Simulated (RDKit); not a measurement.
**Si2NH6F (SMILES N[SiH](F)[SiH3]) at 3 levels**

Aim: a comparison of 3 runs (MMFF94, UFF, extended Hückel) of Si2NH6F. 

The calculation is run with RDKit 2026.09.1.

### Step 1. The system as given

The species is Si2NH6F (10 atoms), meant as a singlet with charge 0. SMILES: `N[SiH](F)[SiH3]`. Geometry: relaxed at GFN2-xTB. This is one conformer, not always the lowest.

Bond lengths: N1–Si2 1.715 Å, Si2–F3 1.631 Å, Si2–Si4 2.294 Å, N1–H5 1.005 Å, N1–H6 1.007 Å, Si2–H7 1.459 Å, Si4–H8 1.470 Å, Si4–H9 1.466 Å, Si4–H10 1.466 Å. Some angles: N1–Si2–F3 110.2°, N1–Si2–Si4 110.1°, F3–Si2–Si4 108.6°, N1–Si2–H7 105.5°, F3–Si2–H7 100.4°, Si4–Si2–H7 121.5°, Si2–N1–H5 121.8°, Si2–N1–H6 120.4°, Si2–Si4–H8 113.5°, Si2–Si4–H9 111.1°.

### Step 2. The energy at MMFF94 (run 1)

mol.sdf

```

     RDKit          3D

 10  9  0  0  0  0  0  0  0  0999 V2000
   -0.5342    1.6885    0.1063 N   0  0  0  0  0  0  0  0  0  0  0  0
    0.3427    0.3396    0.7012 Si  0  0  1  0  0  4  0  0  0  0  0  0
   -0.2797   -0.1519    2.1267 F   0  0  0  0  0  0  0  0  0  0  0  0
    0.2168   -1.3999   -0.7891 Si  0  0  0  0  0  4  0  0  0  0  0  0
   -1.3341    1.5787   -0.4924 H   0  0  0  0  0  0  0  0  0  0  0  0
   -0.6246    2.5233    0.6624 H   0  0  0  0  0  0  0  0  0  0  0  0
    1.6259    0.8740    1.1439 H   0  0  0  0  0  0  0  0  0  0  0  0
   -1.1601   -1.7625   -1.1529 H   0  0  0  0  0  0  0  0  0  0  0  0
    0.9047   -1.0727   -2.0418 H   0  0  0  0  0  0  0  0  0  0  0  0
    0.8425   -2.6172   -0.2644 H   0  0  0  0  0  0  0  0  0  0  0  0
  2  1  1  0
  3  2  1  0
  4  2  1  0
  5  1  1  0
  6  1  1  0
  2  7  1  1
  8  4  1  0
  9  4  1  0
 10  4  1  0
M  END
$$$$
```

run.py

```python
# MMFF94 energy with RDKit
import json
import numpy as np
from rdkit import Chem
from rdkit.Chem import AllChem

molecule = Chem.MolFromMolFile("mol.sdf", removeHs=False)
symbols = [a.GetSymbol() for a in molecule.GetAtoms()]
start = molecule.GetConformer().GetPositions().copy()

props = AllChem.MMFFGetMoleculeProperties(molecule, mmffVariant="MMFF94")
ff = AllChem.MMFFGetMoleculeForceField(molecule, props)
e = ff.CalcEnergy()
g = np.array(ff.CalcGrad()).reshape(-1, 3)
print(f"MMFF94 energy {e:.5f} kcal/mol, gradient norm {np.linalg.norm(g):.4f} kcal/mol/angstrom")
print("atom  type  charge   gradient")
for i, a in enumerate(symbols):
    print(f"{a:<2}{i + 1:<3} {props.GetMMFFAtomType(i):4d} {props.GetMMFFPartialCharge(i):8.4f}  " + " ".join(f"{c:9.4f}" for c in g[i]))
names = ["Bond", "Angle", "StretchBend", "Oop", "Torsion", "VdW", "Ele"]
terms = []
for name in names:
    for other in names:
        getattr(props, f"SetMMFF{other}Term")(other == name)
    terms.append(AllChem.MMFFGetMoleculeForceField(molecule, props).CalcEnergy())
    print(f"{name:<12} {terms[-1]:11.5f} kcal/mol")
json.dump(dict(symbols=symbols, start=start.tolist(), energy=e, gradient=g.tolist(), charges_other=[props.GetMMFFPartialCharge(i) for i in range(len(symbols))], atom_types=[str(props.GetMMFFAtomType(i)) for i in range(len(symbols))], energy_term_names=names, energy_terms=terms), open("results.json", "w"))
```

On the command line:

```bash
python run.py
```

Log:

```text
MMFF94 energy 29.38014 kcal/mol, gradient norm 54.5993 kcal/mol/angstrom
atom  type  charge   gradient
N 1      8  -1.0670   -20.4900    6.7415   -3.2850
Si2     19   0.9580    29.4014  -10.1242  -14.4202
F 3     11  -0.4110     2.8674  -12.1789   20.8762
Si4     19   0.6000    -5.9695    0.4027   -2.5422
H 5     23   0.3600     7.9283   10.7972   -0.0515
H 6     23   0.3600    -2.3524    1.2228  -12.3060
H 7      5  -0.2000   -10.8787   -1.4814    6.7758
H 8      5  -0.2000     7.3466    0.2673    1.0246
H 9      5  -0.2000    -3.8288   -2.1129    7.0238
H 10     5  -0.2000    -4.0242    6.4660   -3.0954
Bond             0.80048 kcal/mol
Angle            4.47325 kcal/mol
StretchBend      0.05800 kcal/mol
Oop              0.00000 kcal/mol
Torsion          0.31278 kcal/mol
VdW             -0.23219 kcal/mol
Ele             23.96782 kcal/mol
```

Run time: 0.16 s. Hardware: 1 thread of AMD EPYC 9R45 (Zen 5), shared host.

### Step 3. A single-point energy at UFF (run 2)

mol.sdf is that of step 2.

job.py

```python
import json
import numpy as np
from rdkit import Chem
from rdkit.Chem import AllChem

molecule = Chem.MolFromMolFile("mol.sdf", removeHs=False)
symbols = [a.GetSymbol() for a in molecule.GetAtoms()]
start = molecule.GetConformer().GetPositions().copy()

ff = AllChem.UFFGetMoleculeForceField(molecule)
e = ff.CalcEnergy()
g = np.array(ff.CalcGrad()).reshape(-1, 3)
print(f"UFF energy {e:.5f} kcal/mol, gradient norm {np.linalg.norm(g):.4f} kcal/mol/angstrom")
json.dump(dict(symbols=symbols, start=start.tolist(), energy=e, gradient=g.tolist()), open("results.json", "w"))
```

On the command line:

```bash
python job.py
```

Log:

```text
UFF energy 13.33961 kcal/mol, gradient norm 102.8082 kcal/mol/angstrom
```

It took 0.16 s on 1 thread of AMD EPYC 9R45 (Zen 5), shared host.

### Step 4. The charge distribution at extended Hückel (run 3)

mol.xyz

```xyz
10

N     -0.534180     1.688510     0.106310
Si     0.342670     0.339590     0.701150
F     -0.279690    -0.151910     2.126660
Si     0.216790    -1.399910    -0.789080
H     -1.334090     1.578710    -0.492350
H     -0.624550     2.523340     0.662440
H      1.625900     0.874000     1.143910
H     -1.160060    -1.762470    -1.152860
H      0.904690    -1.072710    -2.041770
H      0.842520    -2.617160    -0.264410
```

job.py

```python
import json
import numpy as np
from rdkit import Chem
from rdkit.Chem import AllChem
from rdkit.Chem import rdDetermineBonds
from rdkit.Chem import rdEHTTools

mol = Chem.MolFromXYZFile("mol.xyz")
symbols = [a.GetSymbol() for a in mol.GetAtoms()]
start = mol.GetConformer().GetPositions().copy()

ok, res = rdEHTTools.RunMol(mol, keepOverlapAndHamiltonianMatrices=True)
if not ok:
    raise RuntimeError("the extended Hueckel run failed")
eps = np.array(res.GetOrbitalEnergies())
nel = res.numElectrons
homo = (nel + 1) // 2 - 1
print(f"{res.numOrbitals} orbitals, {nel} valence electrons, sum of one-electron energies {res.totalEnergy:.4f} eV")
for i in range(max(0, homo - 3), min(len(eps), homo + 4)):
    print(f"{i + 1:4d} {eps[i]:10.4f} eV", "(HOMO)" if i == homo else "(LUMO)" if i == homo + 1 else "")
q = np.array(res.GetAtomicCharges())
print("Mulliken charges:", " ".join(f"{a}{i + 1}={c:+.3f}" for i, (a, c) in enumerate(zip(symbols, q))))
op = res.GetReducedOverlapPopulationMatrix()
pairs = [(k, i, op[i * (i + 1) // 2 + k]) for i in range(len(symbols)) for k in range(i) if abs(op[i * (i + 1) // 2 + k]) > 0.1]
print("reduced overlap populations above 0.1")
for k, i, p in pairs:
    print(f"  {symbols[k]}{k + 1}-{symbols[i]}{i + 1} {p:7.3f}")
json.dump(dict(symbols=symbols, start=start.tolist(), energy=res.totalEnergy * 23.060548, homo=eps[homo], lumo=eps[homo + 1] if homo + 1 < len(eps) else None, orbital_energies=eps.round(4).tolist(), charges_mulliken=q.tolist(), bond_orders=[[k + 1, i + 1, round(p, 4)] for k, i, p in pairs], nel=nel), open("results.json", "w"))
```

On the command line:

```bash
python job.py
```

Log:

```text
22 orbitals, 26 valence electrons, sum of one-electron energies -501.0583 eV
  10   -14.9199 eV
  11   -14.6871 eV
  12   -13.4599 eV
  13   -12.7648 eV (HOMO)
  14     0.9577 eV (LUMO)
  15     2.4685 eV
  16     2.6451 eV
Mulliken charges: N1=-0.950 Si2=+1.474 F3=-0.721 Si4=+0.647 H5=+0.237 H6=+0.238 H7=-0.259 H8=-0.218 H9=-0.224 H10=-0.224
reduced overlap populations above 0.1
  N1-Si2   0.597
  Si2-F3   0.378
  Si2-Si4   0.853
  N1-H5   0.732
  N1-H6   0.726
  Si2-H7   0.739
  Si4-H8   0.736
  Si4-H9   0.739
  Si4-H10   0.737
```

Run time: 0.18 s. Hardware: 1 thread of AMD EPYC 9R45 (Zen 5), shared host.

Atomic charges (e):

```tsv
atom	Mulliken
N1	-0.950
Si2	+1.474
F3	-0.721
Si4	+0.647
H5	+0.237
H6	+0.238
H7	-0.259
H8	-0.218
H9	-0.224
H10	-0.224
```

### Step 5. Overview of the runs

```tsv
run	level	task	energy (Eh)	largest force (eV/Å)	wall time
1	MMFF94	energy	0.046820	1.486	0.16 s
2	UFF	energy	0.021258	2.337	0.16 s
3	extended Hückel	properties	-18.413552	–	0.18 s
```

### Step 6. Results

| quantity | value |
| --- | --- |
| run 3: sum of orbital energies | -18.41355 Eh |
| run 3: HOMO energy | -12.76 eV |
| run 3: LUMO energy | 0.96 eV |
| run 3: HOMO–LUMO gap | 13.72 eV |

In words: Force-field and semi-empirical energies have zeros of their own, so their totals don't compare. All runs together took 0.5 s, the longest 0.18 s.
